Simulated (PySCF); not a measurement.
# Ra: the SCF solver's settings

Do solver options change the result for Ra, or only the number of cycles?

Method: each script names its method and basis; program: PySCF 2.14.0.

**1. The atom**

Ra: 1 atom, charge 0, spin multiplicity 1.

**2. The run that the others are compared with**

Input file input.py:

```python
from pyscf import gto, scf, mp

mol = gto.M(
    atom='Ra 0 0 0',
    basis='jorge-dzp-dkh',
    charge=0,
    spin=0,
    verbose=4,
)
mf = scf.UHF(mol)
mf = mf.sfx2c1e()
mf.kernel()
mp.MP2(mf, frozen=34).kernel()
mf.dip_moment()
print('orbital energies (hartree):', [e[max(0, n-3):n+3].round(4) for e, n in zip(mf.mo_energy, mol.nelec)])
```

Run with:

```console
$ python input.py
```

Its log is not repeated here.

It gives: E(SCF) = -24961.825692 Eh, 6 cycles, E(MP2) − E(SCF) = -0.05596 Eh.

**3. Convergence threshold 1e-16 hartree**

Variant 1 changes convergence threshold: default → 1e-16 hartree.

Changes to input.py since step 2:

```diff
@@ -11,2 +11,3 @@
 mf = mf.sfx2c1e()
+mf.conv_tol = 1e-16
 mf.kernel()
```

Run with:

```console
$ python input.py
```

Standard output:

```text
PySCF version 2.14.0

[INPUT] verbose = 4
[INPUT] num. atoms = 1
[INPUT] num. electrons = 88
[INPUT] charge = 0
[INPUT] spin (= nelec alpha-beta = 2S) = 0
[INPUT] symmetry False subgroup None
[INPUT] Mole.unit = angstrom
[INPUT] Symbol           X                Y                Z      unit          X                Y                Z       unit  Magmom
[INPUT]  1 Ra     0.000000000000   0.000000000000   0.000000000000 AA    0.000000000000   0.000000000000   0.000000000000 Bohr   0.0

nuclear repulsion = 0
number of shells = 20
number of NR pGTOs = 143
number of NR cGTOs = 54
basis = jorge-dzp-dkh
ecp = {}

******** <class 'pyscf.x2c.sfx2c1e.sfX2C1eUHF'> ********
method = sfX2C1eUHF
initial guess = minao
damping factor = 0
level_shift factor = 0
DIIS = <class 'pyscf.scf.diis.CDIIS'>
diis_start_cycle = 1
diis_space = 8
diis_damp = 0
SCF conv_tol = 1e-16
SCF conv_tol_grad = None
SCF max_cycles = 50
direct_scf = True
direct_scf_tol = 1e-13
number electrons alpha = 44  beta = 44

******** <class 'pyscf.x2c.sfx2c1e.SpinFreeX2CHelper'> ********
approx = 1e
xuncontract = 1
Set gradient conv threshold to 1e-08
init E= -24955.6869266247
[... the frontier-level lines of each cycle are left out ...]
cycle= 1 E= -24961.8185655374  delta_E= -6.13  |g|= 0.187  |ddm|= 0.731
cycle= 2 E= -24961.8255334193  delta_E= -0.00697  |g|= 0.0184  |ddm|= 1.26
cycle= 3 E= -24961.8256865443  delta_E= -0.000153  |g|= 0.00197  |ddm|= 0.055
cycle= 4 E= -24961.8256921034  delta_E= -5.56e-06  |g|= 0.000477  |ddm|= 0.0399
cycle= 5 E= -24961.8256924611  delta_E= -3.58e-07  |g|= 1.27e-05  |ddm|= 0.0113
cycle= 6 E= -24961.8256924611  delta_E= -5.82e-11  |g|= 2.62e-07  |ddm|= 4.25e-05
cycle= 7 E= -24961.8256924611  delta_E= -3.64e-12  |g|= 1.78e-08  |ddm|= 2.17e-06
cycle= 8 E= -24961.8256924612  delta_E= -3.27e-11  |g|= 4.06e-10  |ddm|= 1.68e-07
cycle= 9 E= -24961.8256924612  delta_E= 1.46e-11  |g|= 1.82e-10  |ddm|= 8.04e-10
cycle= 10 E= -24961.8256924611  delta_E= 7.28e-12  |g|= 2.44e-10  |ddm|= 8.36e-10
cycle= 11 E= -24961.8256924612  delta_E= -3.64e-12  |g|= 2.37e-10  |ddm|= 8.79e-11
cycle= 12 E= -24961.8256924611  delta_E= 1.09e-11  |g|= 2.68e-10  |ddm|= 2.52e-09
cycle= 13 E= -24961.8256924611  delta_E= -7.28e-12  |g|= 2.11e-10  |ddm|= 2.05e-09
cycle= 14 E= -24961.8256924611  delta_E= 7.28e-12  |g|= 1.98e-10  |ddm|= 4.99e-10
cycle= 15 E= -24961.8256924611  delta_E=    0  |g|= 3.85e-10  |ddm|= 4.2e-09
Extra cycle  E= -24961.8256924612  delta_E= -2.18e-11  |g|= 8.04e-11  |ddm|= 3.88e-09
converged SCF energy = -24961.8256924612  <S^2> = -1.4210855e-14  2S+1 = 1

******** <class 'pyscf.mp.ump2.UMP2'> ********
nocc = (np.int64(10), np.int64(10)), nmo = (20, 20)
frozen orbitals 34
E(UMP2) = -24961.8816526581  E_corr = -0.0559601969388833
E(SCS-UMP2) = -24961.8771377717  E_corr = -0.0514453105169915
E_corr(same-spin) = -0.0181233759342328
E_corr(oppo-spin) = -0.0378368210046505
Dipole moment(X, Y, Z, Debye): -0.00000,  0.00000,  0.00000
orbital energies (hartree): [array([-0.8333, -0.8333, -0.1584,  0.1599,  0.1599,  0.1599]), array([-0.8333, -0.8333, -0.1584,  0.1599,  0.1599,  0.1599])]
```

Run time: 1.5 s. Hardware: 1 thread, shared host.

Outcome: E(SCF) = -24961.825692 Eh (no change), 15 cycles, E(MP2) − E(SCF) = -0.05596 Eh.

**4. Damping 0.5**

Variant 2 changes damping: none → 0.5.

Changes to input.py since step 2:

```diff
@@ -11,2 +11,4 @@
 mf = mf.sfx2c1e()
+mf.damp = 0.5
+mf.diis_start_cycle = 8
 mf.kernel()
```

Run with:

```console
$ python input.py
```

Standard output:

```text
[... 22 set-up lines left out, the same as in an earlier log ...]
damping factor = 0.5
[... 2 set-up lines left out, the same as in an earlier log ...]
diis_start_cycle = 8
[... 2 set-up lines left out, the same as in an earlier log ...]
SCF conv_tol = 1e-09
[... 9 set-up lines left out, the same as in an earlier log ...]
Set gradient conv threshold to 3.16228e-05
init E= -24955.6869266247
[... the frontier-level lines of each cycle are left out ...]
cycle= 1 E= -24961.8185655374  delta_E= -6.13  |g|= 0.187  |ddm|= 0.731
cycle= 2 E= -24961.8241520742  delta_E= -0.00559  |g|= 0.0892  |ddm|= 0.655
cycle= 3 E= -24961.8253318343  delta_E= -0.00118  |g|= 0.043  |ddm|= 0.314
cycle= 4 E= -24961.8255973043  delta_E= -0.000265  |g|= 0.021  |ddm|= 0.16
cycle= 5 E= -24961.825663835  delta_E= -6.65e-05  |g|= 0.0104  |ddm|= 0.0854
cycle= 6 E= -24961.8256828358  delta_E= -1.9e-05  |g|= 0.00526  |ddm|= 0.0473
cycle= 7 E= -24961.8256889667  delta_E= -6.13e-06  |g|= 0.00272  |ddm|= 0.0271
cycle= 8 E= -24961.8256922357  delta_E= -3.27e-06  |g|= 0.000394  |ddm|= 0.0317
cycle= 9 E= -24961.8256924454  delta_E= -2.1e-07  |g|= 9.75e-05  |ddm|= 0.00631
cycle= 10 E= -24961.825692461  delta_E= -1.57e-08  |g|= 1.01e-05  |ddm|= 0.00233
cycle= 11 E= -24961.8256924611  delta_E= -1.13e-10  |g|= 4.08e-07  |ddm|= 0.000161
Extra cycle  E= -24961.8256924611  delta_E= 1.46e-11  |g|= 4.81e-08  |ddm|= 2.52e-06
converged SCF energy = -24961.8256924611  <S^2> = 0  2S+1 = 1

******** <class 'pyscf.mp.ump2.UMP2'> ********
nocc = (np.int64(10), np.int64(10)), nmo = (20, 20)
frozen orbitals 34
E(UMP2) = -24961.8816526573  E_corr = -0.0559601961161768
E(SCS-UMP2) = -24961.8771377709  E_corr = -0.0514453098120412
E_corr(same-spin) = -0.018123375608505
E_corr(oppo-spin) = -0.0378368205076719
Dipole moment(X, Y, Z, Debye): -0.00000,  0.00000,  0.00000
orbital energies (hartree): [array([-0.8333, -0.8333, -0.1584,  0.1599,  0.1599,  0.1599]), array([-0.8333, -0.8333, -0.1584,  0.1599,  0.1599,  0.1599])]
```

Run time: 1.4 s. Hardware: 1 thread, shared host.

This run: E(SCF) = -24961.825692 Eh (no change), 11 cycles, E(MP2) − E(SCF) = -0.05596 Eh.

The script also starts DIIS later, which adds to the count of cycles.

**5. Initial guess 1e**

Variant 3 changes initial guess: minao → 1e.

Changes to input.py since step 2:

```diff
@@ -11,2 +11,3 @@
 mf = mf.sfx2c1e()
+mf.init_guess = '1e'
 mf.kernel()
```

Run with:

```console
$ python input.py
```

Standard output:

```text
[... 21 set-up lines left out, the same as in an earlier log ...]
initial guess = 1e
[... 17 set-up lines left out, the same as in an earlier log ...]
Initial guess from hcore.
[... the frontier-level lines of each cycle are left out ...]
init E= -24955.5158016979
cycle= 1 E= -24961.7881770722  delta_E= -6.27  |g|= 0.411  |ddm|= 49.3
cycle= 2 E= -24961.8250522379  delta_E= -0.0369  |g|= 0.0392  |ddm|= 1.68
cycle= 3 E= -24961.8256905445  delta_E= -0.000638  |g|= 0.00204  |ddm|= 0.243
cycle= 4 E= -24961.8256923927  delta_E= -1.85e-06  |g|= 0.000207  |ddm|= 0.00732
cycle= 5 E= -24961.8256924602  delta_E= -6.75e-08  |g|= 2.46e-05  |ddm|= 0.00384
cycle= 6 E= -24961.8256924612  delta_E= -9.39e-10  |g|= 9.66e-07  |ddm|= 0.000574
Extra cycle  E= -24961.8256924611  delta_E= 3.27e-11  |g|= 1.49e-07  |ddm|= 1.12e-05
converged SCF energy = -24961.8256924611  <S^2> = 7.1054274e-15  2S+1 = 1

******** <class 'pyscf.mp.ump2.UMP2'> ********
nocc = (np.int64(10), np.int64(10)), nmo = (20, 20)
frozen orbitals 34
E(UMP2) = -24961.8816526645  E_corr = -0.0559602033849389
E(SCS-UMP2) = -24961.8771377775  E_corr = -0.0514453163621663
E_corr(same-spin) = -0.0181233781151081
E_corr(oppo-spin) = -0.0378368252698308
Dipole moment(X, Y, Z, Debye): -0.00000,  0.00000,  0.00000
orbital energies (hartree): [array([-0.8333, -0.8333, -0.1584,  0.1599,  0.1599,  0.1599]), array([-0.8333, -0.8333, -0.1584,  0.1599,  0.1599,  0.1599])]
```

Wall time 1.6 s (1 thread, shared host).

This run: E(SCF) = -24961.825692 Eh (no change), 6 cycles, E(MP2) − E(SCF) = -0.05596 Eh.

**6. Second-order solver on**

Variant 4 changes second-order solver: off → on.

Changes to input.py since step 2:

```diff
@@ -11,2 +11,3 @@
 mf = mf.sfx2c1e()
+mf = mf.newton()
 mf.kernel()
```

Run with:

```console
$ python input.py
```

Standard output:

```text
[... 19 set-up lines left out, the same as in an earlier log ...]
******** <class 'pyscf.soscf.newton_ah.SecondOrdersfX2C1eUHF'> ********
method = SecondOrdersfX2C1eUHF
[... 17 set-up lines left out, the same as in an earlier log ...]
******** <class 'pyscf.x2c.sfx2c1e.sfX2C1eUHF'> Newton solver flags ********
SCF tol = 1e-09
conv_tol_grad = None
max. SCF cycles = 50
[... 2 set-up lines left out, the same as in an earlier log ...]
max_cycle_inner = 12
max_stepsize = 0.05
ah_start_tol = 1e+09
ah_level_shift = 0
ah_conv_tol = 1e-12
ah_lindep = 1e-14
ah_start_cycle = 1
ah_max_cycle = 40
ah_grad_trust_region = 2.5
kf_interval = 4
kf_trust_region = 5
canonicalization = True
Set conv_tol_grad to 3.16228e-05
[... the frontier-level lines of each cycle are left out ...]
Initial guess E= -24961.8185655374  |g|= 0.18659
macro= 0  E= -24961.8256924607  delta_E= -0.00712692  |g|= 0.00192114  2 KF 8 JK
macro= 1  E= -24961.8256924612  delta_E= -4.22006e-10  |g|= 2.66188e-05  1 KF 3 JK
Canonicalize SCF orbitals
macro X = 2  E=-24961.8256924612  |g|= 2.66188e-05  total 4 KF 14 JK
converged SCF energy = -24961.8256924612  <S^2> = 7.1054274e-15  2S+1 = 1

******** <class 'pyscf.mp.ump2.UMP2'> ********
nocc = (np.int64(10), np.int64(10)), nmo = (20, 20)
frozen orbitals 34
E(UMP2) = -24961.8816527808  E_corr = -0.0559603196130196
E(SCS-UMP2) = -24961.8771378812  E_corr = -0.0514454200475487
E_corr(same-spin) = -0.018123419409317
E_corr(oppo-spin) = -0.0378369002037025
Dipole moment(X, Y, Z, Debye): -0.00000,  0.00000,  0.00000
orbital energies (hartree): [array([-0.8333, -0.8333, -0.1584,  0.1599,  0.1599,  0.1599]), array([-0.8333, -0.8333, -0.1584,  0.1599,  0.1599,  0.1599])]
```

It took 1.6 s on 1 thread, shared host.

Result: E(SCF) = -24961.825692 Eh (no change), 2 macro-iterations, E(MP2) − E(SCF) = -0.05596 Eh.

**7. Side by side**

```csv
run,E(SCF) (hartree),from base (eV),cycles,gap (eV),after the SCF
base,-24961.825692,0,6,8.66,"MP2 correlation -1.523 eV, core frozen"
convergence threshold 1e-16 hartree,-24961.825692,0.0000,15,8.66,"MP2 correlation -1.523 eV, core frozen"
damping 0.5,-24961.825692,0.0000,11,8.66,"MP2 correlation -1.523 eV, core frozen"
initial guess 1e,-24961.825692,0.0000,6,8.66,"MP2 correlation -1.523 eV, core frozen"
second-order solver on,-24961.825692,0.0000,2 macro,8.66,"MP2 correlation -1.523 eV, core frozen"
```

Wall time on 1 thread, shared host, start-up included: base 1.4 s; convergence threshold 1e-16 hartree 1.5 s; damping 0.5 1.4 s; initial guess 1e 1.6 s; second-order solver on 1.6 s.

Distance from each run's final energy (log10 hartree) by cycle:

```csv
run,cycle 1,cycle 2,cycle 3,cycle 5,cycle 8,cycle 12
base,-2.1,-3.8,-5.2,-10.0,done,done
convergence threshold 1e-16 hartree,-2.1,-3.8,-5.2,-10.0,< -11,-10.0
damping 0.5,-2.1,-2.8,-3.4,-4.5,-6.6,done
initial guess 1e,-1.4,-3.2,-5.7,-9.0,done,done
```

In words: No change of the SCF energy comes from convergence threshold 1e-16 hartree or damping 0.5 or initial guess 1e or second-order solver on. The base needs 6 cycles and the run with damping 0.5 needs 11.
